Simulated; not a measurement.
# GdSn (CsCl type): the equilibrium volume, part 2 of 3

Aim: the volume at which the pressure of GdSn (CsCl type) vanishes. The cell was built by placing the elements on the sites of a structure type; the runs don't test whether it is the stable form.

DFT PBE+U (U_eff = 6 eV on Gd 4f), scalar-relativistic, plane waves, PAW.

## (3) The same volume on a finer mesh

Contents of input.yaml:

```yaml
crystal:
  lattice:
    - [3.8001846632, 0.0, 0.0]
    - [0.0, 3.8001846632, 0.0]
    - [0.0, 0.0, 3.8001846632]
  atoms:
    - { symbol: Gd, position: [0.0, 0.0, 0.0], spin: 7.0 }
    - { symbol: Sn, position: [0.5, 0.5, 0.5] }
basis:
  ecutwfc: 420
  ecutrho_ratio: 4
kpoints:
  mp_grid: { grid: [8, 8, 8] }
hamiltonian:
  xc: pbe
  hubbard: { sites: [{ species: Gd, l: f, u_eff: 6.0 }] }
scf:
  occupations: { method: gaussian, width: 0.05 }
  lower_state_search: "off"
output:
  forces: true
  stress: true
  eigenvalues: true
  populations: true
  hubbard: { sites: [{ species: Gd, l: f }] }
magnetization:
  spin_polarized: true
checkpoint:
  read: start.run
  write: ck
  compress: false
  write_wavefunctions: false
  write_every: 100000
```

start.run holds the state that an earlier run reached from these same starting moments.

Started as:

```bash
$ dft run input.yaml --threads 2 --pin off --max-ram 2662MiB --backend cpu --events-out ev --progress --plain --runs-dir out
```

Log:

```text
Warning: RAYON_NUM_THREADS=2 ignored (pool sized by the plan → 2); use --threads N
Gd: projections on atomic orbitals take those of the free atom [Kr 4d10] 4f7 5s2 5p6 5d1 6s2, of charge +0.00 (hamiltonian.pseudopotentials.projection_atoms); the dataset's partial waves leave at most 2.5e-4 of an orbital's norm unspanned inside its sphere
Sn: projections on atomic orbitals take those of the free atom [Kr] 4d10 5s2 5p2, of charge +0.00 (hamiltonian.pseudopotentials.projection_atoms); the dataset's partial waves leave at most 5.0e-6 of an orbital's norm unspanned inside its sphere
Engine: dft, aarch64-unknown-linux-gnu
Pseudopotentials: kind: paw
Pseudopotential: Gd, paw, valence charge 18, recommended cutoff 420 eV (normal), Gd.paw
Pseudopotential: Sn, paw, valence charge 14, recommended cutoff 420 eV (normal), Sn.paw
Functional definition: PBE
  parameter kappa = 0.804
  parameter beta = 0.06672455060314922
  exchange = pbe_x(kappa = kappa, mu = beta*pi^2/3)
  correlation = pbe_c(beta = beta)
Crystal: 2 atoms, lattice volume = 54.880 Å³
Basis set: ecut = 420 eV, 1045 PW (Γ), exchange–correlation on 54×54×54 points (8 copies of the dense FFT grid, shifted against one another)
Bands: 24, of which v1, the nominal top of the filled ones, is band 16 counted from 1 (15 counted from 0)
Symmetry: 48 space group operations
Space group: Pm-3m (ITA 221), of the structure as read, at distance tolerance 3.8e-5 Å
Magnetic group: BNS 221.92 (UNI 1594), of the structure as read, at distance tolerance 3.8e-5 Å
k-points: 35 of 512
Non-local potential: Gd, projectors of the file, l = 0: 3, l = 1: 2, l = 2: 2, l = 3: 3
Non-local potential: Sn, projectors of the file, l = 0: 2, l = 1: 2, l = 2: 2, l = 3: 2
PAW form: soft (Blöchl's): semilocal exchange-correlation on the pseudo side does not see the compensation charge
PAW one-centre angular grid: Gd, 590 points (default); XC on 64 Gauss nodes
PAW one-centre angular grid: Sn, 590 points (default); XC on 64 Gauss nodes
Initial density: read from a saved state, or passed on in memory by an earlier SCF of this step, an earlier step, the calling program or the single point that the run made first
Stability of the state it starts from, as read at its close in the collinear treatment: not read negative (lowest Ritz value 0.50 of the free energy's curvature over one without interaction, by its minimisation under the symmetry group of the SCF that read it); its run was given moments
Starting moments: Σ|m| = 7 μB on 1 of 2 sites; this step starts from the density that it was given
Initial wavefunctions: pseudopotential atomic-orbital guess
Functional: x = pbe(κ = 0.804, μ = 0.2195149727645171), c = pbe(β = 0.06672455060314922)
iter 1 solved again at ethr=2.66e-5 eV; its pass at ethr=3.10e-3 eV (dr2=8.50e-3 eV) is discarded
SCF iter   1: F=—  HF=-15357.454867 eV  |F-HF|=—  |Δ(HF+E_count)|=         —  Δρ=2.88e-3 (↑2.88e-3 ↓1.26e-3)  dr2=8.04e-3  dr2_m=1.18e-3  M=7.578 μB ∫|m|=7.629 μB  β_m=0.30  ethr=2.66e-5  ⟨swp⟩=1.9  Hψ=9627  notcnv=0
preconditioner: auto → Kerker (q_TF=auto, 2.494 Å⁻¹)  [metal: Δε(μ)=0.023 eV  Ē_g=16.999 eV  σ=0.050 eV  W_gap=0.25  n_scr=18 (ndim 8)  ℏωp=27.5 eV  f_vac=0.000  D(μ)=2.89/eV (n_scr^D=26)]
spin=Collinear: Kerker preconditioning applied to the charge; magnetization (m = ρ↑ − ρ↓) channel mixes plain (no charge-response kernel on spin).
SCF iter   2: F=—  HF=-15357.455377 eV  |F-HF|=—  |Δ(HF+E_count)|=   5.11e-4  Δρ=2.25e-3 (↑2.25e-3 ↓9.81e-4)  dr2=5.31e-3  dr2_m=6.92e-4  M=7.572 μB ∫|m|=7.624 μB  β_m=0.59  ethr=2.51e-5  ⟨swp⟩=1.0  Hψ=1680  notcnv=0
SCF iter   3: F=—  HF=-15357.456140 eV  |F-HF|=—  |Δ(HF+E_count)|=   7.63e-4  Δρ=3.25e-4 (↑3.25e-4 ↓1.72e-4)  dr2=1.55e-4  dr2_m=1.11e-5  M=7.542 μB ∫|m|=7.600 μB  β_m=0.63  ethr=1.66e-5  ⟨swp⟩=2.5  Hψ=2713  notcnv=0
SCF iter   4: F=—  HF=-15357.456178 eV  |F-HF|=—  |Δ(HF+E_count)|=   3.72e-5  Δρ=1.30e-4 (↑1.30e-4 ↓8.61e-5)  dr2=1.09e-5  dr2_m=1.66e-6  M=7.536 μB ∫|m|=7.594 μB  β_m=0.74  ethr=4.85e-7  ⟨swp⟩=2.3  Hψ=2720  notcnv=0
SCF iter   5: F=—  HF=-15357.456188 eV  |F-HF|=—  |Δ(HF+E_count)|=   1.03e-5  Δρ=3.30e-5 (↑3.30e-5 ↓2.40e-5)  dr2=1.24e-6  dr2_m=1.41e-7  M=7.534 μB ∫|m|=7.592 μB  β_m=0.80  ethr=3.40e-8  ⟨swp⟩=2.1  Hψ=2405  notcnv=0
iter 6 met the thresholds in force, and the SCF goes on: an eigenvalue changes by 1.01 meV, over its tolerance of 0.50 meV (output.eigenvalues, Limitations)
SCF iter   6: F=-15357.456188 eV  HF=-15357.456188 eV  |F-HF|=8.47e-8  |Δ(HF+E_count)|=   6.39e-7  Δρ=1.12e-5 (↑1.12e-5 ↓7.12e-6)  dr2=8.20e-8  dr2_m=1.72e-8  M=7.533 μB ∫|m|=7.591 μB  β_m=0.90  ethr=3.13e-10  ⟨swp⟩=4.6  Hψ=8448  notcnv=0
SCF iter   7: F=-15357.456189 eV  HF=-15357.456189 eV  |F-HF|=6.84e-9  |Δ(HF+E_count)|=   1.42e-7  Δρ=2.91e-6 (↑2.91e-6 ↓2.13e-6)  dr2=6.36e-9  dr2_m=1.46e-9  M=7.533 μB ∫|m|=7.591 μB  ethr=2.56e-10  ⟨swp⟩=2.8  Hψ=5979  notcnv=0
SCF 1 converged in 7 iterations: F = -15357.456189 eV  dr2 = 6.36e-9
SCF converged after 7 iterations
an eigenvalue changed by more than its tolerance at an iteration that met the thresholds in force, so the SCF went on 1 time: the last check found none over its tolerance
Magnetization: 7.5333 μB (19.7667 up, 12.2333 down)
Absolute magnetization: 7.5898 μB (∫|ρ↑−ρ↓|, with the PAW one-centre terms)
Spin contamination: 0.0224 ħ² per cell (⟨S²⟩ above its minimum at these occupations)
Per-site moments (μB) at R_I (Å): [(7.295491010736993, 1.3575607886788246), (-0.009799396098277914, 1.3575607886788246)]
Free energy (F): -15357.456189 eV
Harris-Foulkes:  -15357.456189 eV  (|F-HF|=6.84e-9)
Internal energy: -15357.452344 eV  (E = F + TS)
E sigma→0 (E₀):  -15357.454266 eV
Entropy (-TS):   -0.003845 eV (-1.922 meV/atom)
Fermi energy:    13.070996 eV
--- Per-component energies (eV) ---
  E_band       = -95.606263
  E_kinetic    = 593.250626
  E_local      = -2769.086777  (includes V_loc(G=0)·N_el)
  E_nonlocal   = 252.344391
  E_hartree    = 1328.741439
  E_xc         = -617.533424
  E_vxc        = -351.316986  (∫ρ·V_xc dr)
  E_hubbard    = 0.064000  (on-site DFT+U / exact-exchange correction)
  E_vhub       = -20.916051  (the Hubbard potential's part of the band-sum identity)
  E_paw        = -10584.202007  (= ΣΔE_a)
  E_vpaw       = -457.364792  (= ΣTr[D̂ρ^β])
  E_aug_tail   = -0.000000  (compensation charges beyond the density's cutoff)
  E_ewald      = -3561.030591
  E_smearing   = -0.003845  (= −TS)
  E_closure    = -0.000000  (closes the sum)
  Σ components = -15357.456189   (vs F -15357.456189, Δ=0.00e0)
--- Forces (eV/Å), atoms counted from 1 ---
  atom   1  Gd     0.00000000     0.00000000     0.00000000
  atom   2  Sn     0.00000000     0.00000000     0.00000000
  max |Σ_I F_I| component: 1.66e-29 eV/Å
--- Stress (GPa, compression-positive) ---
        1.148392       0.000000       0.000000
        0.000000       1.148392       0.000000
        0.000000       0.000000       1.148392
  P = ⅓ Tr σ = 1.1484 GPa (11.484 kbar)
--- Band table (eV; the first three rows and the last of 70) ---
  k-point 0 ↑: bands = ["-32.6779", "-9.9553", "-9.9553", "-9.9553", "-8.0266", "-8.0266", "-8.0108", "-8.0108", "-8.0108", "3.7505", "4.6068", "4.6068", "4.6068", "4.6217", "4.6217", "4.6217", "4.6395", "12.0201", "12.0201", "14.7830", "14.7830", "14.7830", "16.1331", "16.1331"]
  k-point 1 ↑: bands = ["-32.6763", "-9.9937", "-9.9550", "-9.9550", "-8.0262", "-8.0184", "-8.0106", "-8.0088", "-8.0088", "3.9352", "4.6042", "4.6096", "4.6096", "4.6182", "4.6252", "4.6252", "4.6388", "11.6887", "12.0937", "14.2327", "14.2327", "14.3664", "16.1538", "16.7931"]
  k-point 2 ↑: bands = ["-32.6726", "-10.0848", "-9.9542", "-9.9542", "-8.0253", "-8.0101", "-8.0038", "-8.0038", "-7.9985", "4.4021", "4.5977", "4.6139", "4.6139", "4.6361", "4.6361", "4.6369", "4.6692", "10.4361", "12.2857", "13.4831", "13.4831", "14.8184", "16.2047", "17.9248"]
  k-point 34 ↓: bands = ["-29.4475", "-8.2581", "-8.2581", "-8.2581", "-7.9562", "-7.9562", "-7.5341", "-7.5341", "-7.5341", "7.8925", "9.9521", "9.9521", "9.9521", "15.8680", "15.8680", "15.8680", "15.9775", "15.9775", "15.9775", "16.0169", "17.3382", "17.3382", "17.3382", "19.1710"]
Occupation matrices written to <dir>
--- Löwdin populations: 2 sites ---
  site symbol       q [e]    m [muB]
     0     Gd     17.7674     7.5700
     1     Sn     14.1861    -0.0414
  spilling = 0.001451 (of n_electrons = 32.000000)
--- Occupation matrices: 1 shell (run DFT+U table (all-electron-ortho-atomic); ε = 4.61e-5) ---
  Gd0 f_4F: site group Oh (m-3m)
  Gd0 f_4F up     Tr n = 6.9966  λ = 0.999 0.999 0.999 0.999 1.000 1.000 1.000  [xyz 1.00 (A2u 1.00) A2u(1.00) | 3× z3 0.33 (T1u 1.00) T1u(1.00) | 3× z(x2-y2) 0.33 (T2u 1.00) T2u(1.00)]
  Gd0 f_4F dn     Tr n = 0.0180  λ = 0.001 0.001 0.001 0.003 0.003 0.003 0.006  [3× z3 0.33 (T1u 1.00) T1u(1.00) | 3× z(x2-y2) 0.33 (T2u 1.00) T2u(1.00) | xyz 1.00 (A2u 1.00) A2u(1.00)]
  Tr n, λ and their labels are of the run-group-symmetrised matrices; stabiliser: 48 of 96 elements of G0×{1,Θ} (closed), max defect 4.1e-15 at τ = 9.8e-6
```

Wall time 3.8 s (2 threads of Arm Neoverse V2, shared host); peak memory 0.44 GiB.

Result: volume 27.440 Å³/atom, pressure 1.15 GPa, metallic, spin moments in the atoms' spheres Gd 7.30 μB.

## (4) Volume 27.650 Å³/atom

Contents of input.yaml:

```yaml
crystal:
  lattice:
    - [3.8098580255, 0.0, 0.0]
    - [0.0, 3.8098580255, 0.0]
    - [0.0, 0.0, 3.8098580255]
  atoms:
    - { symbol: Gd, position: [0.0, 0.0, 0.0], spin: 8.03 }
    - { symbol: Sn, position: [0.5, 0.5, 0.5] }
basis:
  ecutwfc: 420
  ecutrho_ratio: 4
kpoints:
  mp_grid: { grid: [8, 8, 8] }
hamiltonian:
  xc: pbe
  hubbard:
    sites:
      - { species: Gd, l: f, u_eff: 6.0, starting_ns: start.occupation_matrices }
    ns_hold: { iters: 6 }
scf:
  occupations: { method: gaussian, width: 0.05 }
  lower_state_search: "off"
output:
  forces: true
  stress: true
  eigenvalues: true
  populations: true
  hubbard: { sites: [{ species: Gd, l: f }] }
magnetization:
  spin_polarized: true
```

start.occupation_matrices holds the open shells' occupation matrices from the neighbouring geometry.

Started as:

```bash
$ dft run input.yaml --threads 2 --pin off --max-ram 2662MiB --backend cpu --events-out ev --progress --plain --runs-dir out
```

Log:

```text
Warning: RAYON_NUM_THREADS=2 ignored (pool sized by the plan → 2); use --threads N
Gd: projections on atomic orbitals take those of the free atom [Kr 4d10] 4f7 5s2 5p6 5d1 6s2, of charge +0.00 (hamiltonian.pseudopotentials.projection_atoms); the dataset's partial waves leave at most 2.5e-4 of an orbital's norm unspanned inside its sphere
Sn: projections on atomic orbitals take those of the free atom [Kr] 4d10 5s2 5p2, of charge +0.00 (hamiltonian.pseudopotentials.projection_atoms); the dataset's partial waves leave at most 5.0e-6 of an orbital's norm unspanned inside its sphere
hamiltonian.hubbard.sites[].starting_ns: atoms 0 take their starting occupation matrices from start.occupation_matrices, whose run converged (SHA-256 )
[... 9 set-up lines as earlier in the session ...]
Crystal: 2 atoms, lattice volume = 55.300 Å³
Basis set: ecut = 420 eV, 1045 PW (Γ), exchange–correlation on 54×54×54 points (8 copies of the dense FFT grid, shifted against one another)
Bands: 25, of which v1, the nominal top of the filled ones, is band 16 counted from 1 (15 counted from 0)
[... 2 set-up lines as earlier in the session ...]
Magnetic group: BNS 221.92 (UNI 1594), of the structure as read, at distance tolerance 3.8e-5 Å
k-points: 35 of 512
[... 6 set-up lines as earlier in the session ...]
Starting moments: Σ|m| = 8.03 μB on 1 of 2 sites
[... 2 set-up lines as earlier in the session ...]
SCF iter   1: F=—  HF=-15355.055333 eV  |F-HF|=—  |Δ(HF+E_count)|=         —  Δρ=2.01e-1 (↑1.69e-1 ↓2.01e-1)  dr2=1.64e0  dr2_m=1.72e1  M=8.418 μB ∫|m|=8.419 μB  β_m=1.00  ethr=3.10e-3  ⟨swp⟩=5.8  Hψ=7708  notcnv=0
preconditioner: auto → Kerker (q_TF=auto, 2.491 Å⁻¹)  [metal: Δε(μ)=0.040 eV  Ē_g=15.927 eV  σ=0.050 eV  W_gap=0.43  n_scr=18 (ndim 8)  ℏωp=27.3 eV  f_vac=0.000  D(μ)=2.66/eV (n_scr^D=26)]
spin=Collinear: Kerker preconditioning applied to the charge; magnetization (m = ρ↑ − ρ↓) channel mixes plain (no charge-response kernel on spin).
SCF iter   2: F=—  HF=-15351.880571 eV  |F-HF|=—  |Δ(HF+E_count)|=    3.17e0  Δρ=2.78e-2 (↑1.30e-2 ↓2.78e-2)  dr2=7.89e-1  dr2_m=9.38e-2  M=7.984 μB ∫|m|=8.006 μB  β_m=0.30  ethr=3.10e-3  ⟨swp⟩=2.4  Hψ=4004  notcnv=0  defer=111
SCF iter   3: F=—  HF=-15354.987958 eV  |F-HF|=—  |Δ(HF+E_count)|=    3.11e0  Δρ=1.48e-2 (↑1.48e-2 ↓1.34e-2)  dr2=2.18e-2  dr2_m=9.24e-2  M=7.707 μB ∫|m|=7.771 μB  β_m=0.30  ethr=2.47e-3  ⟨swp⟩=2.5  Hψ=3430  notcnv=0  defer=119
SCF iter   4: F=—  HF=-15356.275815 eV  |F-HF|=—  |Δ(HF+E_count)|=    1.29e0  Δρ=9.97e-3 (↑9.97e-3 ↓8.51e-3)  dr2=1.07e-2  dr2_m=4.07e-2  M=7.627 μB ∫|m|=7.704 μB  β_m=0.30  ethr=6.83e-5  ⟨swp⟩=2.6  Hψ=3904  notcnv=0  defer=114
SCF iter   5: F=—  HF=-15356.876594 eV  |F-HF|=—  |Δ(HF+E_count)|=   6.01e-1  Δρ=6.44e-3 (↑6.44e-3 ↓5.45e-3)  dr2=6.24e-3  dr2_m=1.70e-2  M=7.613 μB ∫|m|=7.684 μB  β_m=0.30  ethr=3.34e-5  ⟨swp⟩=2.5  Hψ=3569  notcnv=0  defer=113
SCF iter   6: F=—  HF=-15357.168811 eV  |F-HF|=—  |Δ(HF+E_count)|=   2.92e-1  Δρ=4.51e-3 (↑4.51e-3 ↓3.41e-3)  dr2=7.65e-4  dr2_m=7.82e-3  M=7.607 μB ∫|m|=7.672 μB  β_m=0.30  ethr=1.95e-5  ⟨swp⟩=2.3  Hψ=3215  notcnv=0  defer=111
SCF iter   7: F=—  HF=-15357.314087 eV  |F-HF|=—  |Δ(HF+E_count)|=   1.45e-1  Δρ=2.94e-3 (↑2.94e-3 ↓2.38e-3)  dr2=2.96e-4  dr2_m=3.51e-3  M=7.603 μB ∫|m|=7.665 μB  β_m=0.30  ethr=2.39e-6  ⟨swp⟩=2.3  Hψ=3420  notcnv=0  defer=111
Mixer restart at iter 7: flushing history
spin-set hold released at iteration 7 (site moments contracting): the magnetisation degrees of freedom join the quasi-Newton model from the next iteration; the mixer history was flushed
SCF iter   8: F=—  HF=-15357.386143 eV  |F-HF|=—  |Δ(HF+E_count)|=         —  Δρ=2.00e-3 (↑2.00e-3 ↓1.59e-3)  dr2=1.59e-4  dr2_m=1.59e-3  M=7.599 μB ∫|m|=7.657 μB  β_m=0.30  ethr=9.26e-7  ⟨swp⟩=2.1  Hψ=3139  notcnv=0  defer=111
SCF iter   9: F=—  HF=-15357.422086 eV  |F-HF|=—  |Δ(HF+E_count)|=   3.59e-2  Δρ=1.38e-3 (↑1.38e-3 ↓1.11e-3)  dr2=8.59e-5  dr2_m=7.66e-4  M=7.593 μB ∫|m|=7.649 μB  β_m=0.65  ethr=4.98e-7  ⟨swp⟩=2.0  Hψ=3127  notcnv=0  defer=111
SCF iter  10: F=—  HF=-15357.458355 eV  |F-HF|=—  |Δ(HF+E_count)|=   3.63e-2  Δρ=4.51e-4 (↑4.51e-4 ↓3.08e-4)  dr2=7.12e-5  dr2_m=6.94e-5  M=7.559 μB ∫|m|=7.615 μB  β_m=0.82  ethr=2.68e-7  ⟨swp⟩=3.3  Hψ=4240  notcnv=0  defer=111
SCF iter  11: F=—  HF=-15357.458496 eV  |F-HF|=—  |Δ(HF+E_count)|=   1.40e-4  Δρ=1.92e-4 (↑1.92e-4 ↓1.48e-4)  dr2=1.75e-5  dr2_m=1.34e-5  M=7.549 μB ∫|m|=7.606 μB  β_m=0.91  ethr=2.23e-7  ⟨swp⟩=2.4  Hψ=2681  notcnv=0  defer=109
SCF iter  12: F=—  HF=-15357.458562 eV  |F-HF|=—  |Δ(HF+E_count)|=   6.67e-5  Δρ=9.87e-5 (↑9.87e-5 ↓6.55e-5)  dr2=8.36e-6  dr2_m=2.67e-6  M=7.538 μB ∫|m|=7.596 μB  β_m=0.81  ethr=5.46e-8  ⟨swp⟩=2.3  Hψ=2847  notcnv=0  defer=109
SCF iter  13: F=—  HF=-15357.458566 eV  |F-HF|=—  |Δ(HF+E_count)|=   3.73e-6  Δρ=5.75e-5 (↑5.75e-5 ↓3.91e-5)  dr2=1.18e-6  dr2_m=1.03e-6  M=7.536 μB ∫|m|=7.594 μB  β_m=0.91  ethr=2.61e-8  ⟨swp⟩=2.0  Hψ=2775  notcnv=0  defer=109
SCF iter  14: F=-15357.458572 eV  HF=-15357.458572 eV  |F-HF|=3.09e-8  |Δ(HF+E_count)|=   6.05e-6  Δρ=7.61e-6 (↑7.61e-6 ↓6.58e-6)  dr2=2.52e-8  dr2_m=1.87e-8  M=7.531 μB ∫|m|=7.590 μB  ethr=3.13e-10  ⟨swp⟩=9.6  Hψ=10067  notcnv=0
SCF 1 converged in 14 iterations: F = -15357.458572 eV  dr2 = 2.52e-8
SCF converged after 14 iterations
Magnetization: 7.5310 μB (19.7655 up, 12.2345 down)
Absolute magnetization: 7.5889 μB (∫|ρ↑−ρ↓|, with the PAW one-centre terms)
Spin contamination: 0.0227 ħ² per cell (⟨S²⟩ above its minimum at these occupations)
Per-site moments (μB) at R_I (Å): [(7.296120452705667, 1.3610164568941965), (-0.010946482952961127, 1.3610164568941965)]
Free energy (F): -15357.458572 eV
Harris-Foulkes:  -15357.458572 eV  (|F-HF|=3.09e-8)
Internal energy: -15357.454605 eV  (E = F + TS)
E sigma→0 (E₀):  -15357.456589 eV
Entropy (-TS):   -0.003967 eV (-1.983 meV/atom)
Fermi energy:    12.953977 eV
--- Per-component energies (eV) ---
  E_band       = -99.535209
  E_kinetic    = 592.918822
  E_local      = -2783.027607  (includes V_loc(G=0)·N_el)
  E_nonlocal   = 252.375638
  E_hartree    = 1333.807578
  E_xc         = -617.388940
  E_vxc        = -351.121408  (∫ρ·V_xc dr)
  E_hubbard    = 0.063227  (on-site DFT+U / exact-exchange correction)
  E_vhub       = -20.917261  (the Hubbard potential's part of the band-sum identity)
  E_paw        = -10584.214313  (= ΣΔE_a)
  E_vpaw       = -457.377876  (= ΣTr[D̂ρ^β])
  E_aug_tail   = -0.000000  (compensation charges beyond the density's cutoff)
  E_ewald      = -3551.989010
  E_smearing   = -0.003967  (= −TS)
  E_closure    = 0.000000  (closes the sum)
  Σ components = -15357.458572   (vs F -15357.458572, Δ=0.00e0)
--- Specified on-site occupations, and those of the state reported ---
  electrons in the specified blocks: 7.0147 specified, 7.0146 found
  site 0 (l=f) ↓: largest change of an orbital's occupation 0.0001; electrons 0.0180 specified, 0.0179 found; spectral distance 0.0001
  site 0 (l=f) ↑: largest change of an orbital's occupation 0.0000; electrons 6.9966 specified, 6.9967 found; spectral distance 0.0000
--- Forces (eV/Å), atoms counted from 1 ---
  atom   1  Gd    -0.00000000     0.00000000     0.00000000
  atom   2  Sn     0.00000000    -0.00000000    -0.00000000
  max |Σ_I F_I| component: 5.86e-29 eV/Å
--- Stress (GPa, compression-positive) ---
        0.681820      -0.000000       0.000000
        0.000000       0.681820      -0.000000
        0.000000      -0.000000       0.681820
  P = ⅓ Tr σ = 0.6818 GPa (6.818 kbar)
--- Band table (eV; the first three rows and the last of 70) ---
  k-point 0 ↑: bands = ["-32.8170", "-10.0933", "-10.0933", "-10.0933", "-8.1381", "-8.1381", "-8.1231", "-8.1231", "-8.1231", "3.6697", "4.4670", "4.4670", "4.4670", "4.4814", "4.4814", "4.4814", "4.4991", "11.9167", "11.9167", "14.6480", "14.6480", "14.6480", "15.9902", "15.9902", "15.9902"]
  k-point 1 ↑: bands = ["-32.8155", "-10.1305", "-10.0929", "-10.0929", "-8.1378", "-8.1301", "-8.1229", "-8.1213", "-8.1213", "3.8521", "4.4644", "4.4697", "4.4697", "4.4784", "4.4848", "4.4848", "4.4983", "11.5826", "11.9898", "14.1043", "14.1043", "14.2294", "16.0109", "16.6437", "16.6437"]
  k-point 2 ↑: bands = ["-32.8119", "-10.2188", "-10.0919", "-10.0919", "-8.1368", "-8.1224", "-8.1167", "-8.1167", "-8.1109", "4.2990", "4.4581", "4.4739", "4.4739", "4.4954", "4.4954", "4.4965", "4.5443", "10.3289", "12.1807", "13.3631", "13.3631", "14.6811", "16.0618", "17.7664", "17.7664"]
  k-point 34 ↓: bands = ["-29.5877", "-8.3695", "-8.3695", "-8.3695", "-8.0699", "-8.0699", "-7.6674", "-7.6674", "-7.6674", "7.7668", "9.8626", "9.8626", "9.8626", "15.7295", "15.7295", "15.7295", "15.8374", "15.8374", "15.8374", "15.8752", "17.1820", "17.1820", "17.1820", "19.0069", "19.0069"]
Occupation matrices written to <dir>
--- Löwdin populations: 2 sites ---
  site symbol       q [e]    m [muB]
     0     Gd     17.7582     7.5691
     1     Sn     14.1953    -0.0430
  spilling = 0.001455 (of n_electrons = 32.000000)
--- Occupation matrices: 1 shell (run DFT+U table (all-electron-ortho-atomic); ε = 2.42e-4) ---
  Gd0 f_4F: site group Oh (m-3m)
  Gd0 f_4F up     Tr n = 6.9967  λ = 0.999 0.999 0.999 0.999 1.000 1.000 1.000  [xyz 1.00 (A2u 1.00) A2u(1.00) | 3× z3 0.33 (T1u 1.00) T1u(1.00) | 3× z(x2-y2) 0.33 (T2u 1.00) T2u(1.00)]
  Gd0 f_4F dn     Tr n = 0.0179  λ = 0.001 0.001 0.001 0.003 0.003 0.003 0.006  [3× z3 0.33 (T1u 1.00) T1u(1.00) | 3× z(x2-y2) 0.33 (T2u 1.00) T2u(1.00) | xyz 1.00 (A2u 1.00) A2u(1.00)]
  specified occupation → Gd0 f_4F up: matrix, ‖Δ‖_F = 0.0000, Tr Δ = -0.0001, displaced = 0.0000, d_λ = 0.0000; orbital distance = 0.0000
  specified occupation → Gd0 f_4F dn: matrix, ‖Δ‖_F = 0.0001, Tr Δ = +0.0002, displaced = 0.0001, d_λ = 0.0001; orbital distance = 0.0000
  Tr n, λ and their labels are of the run-group-symmetrised matrices; stabiliser: 48 of 96 elements of G0×{1,Θ} (closed), max defect 4.0e-15 at τ = 5.1e-5
```

Wall time 4.9 s (2 threads of Arm Neoverse V2, shared host); peak memory 0.44 GiB.

Result: volume 27.650 Å³/atom, pressure 0.68 GPa, a metal on this mesh, spin moments in the atoms' spheres Gd 7.30 μB.

[end of part 2 of 3]
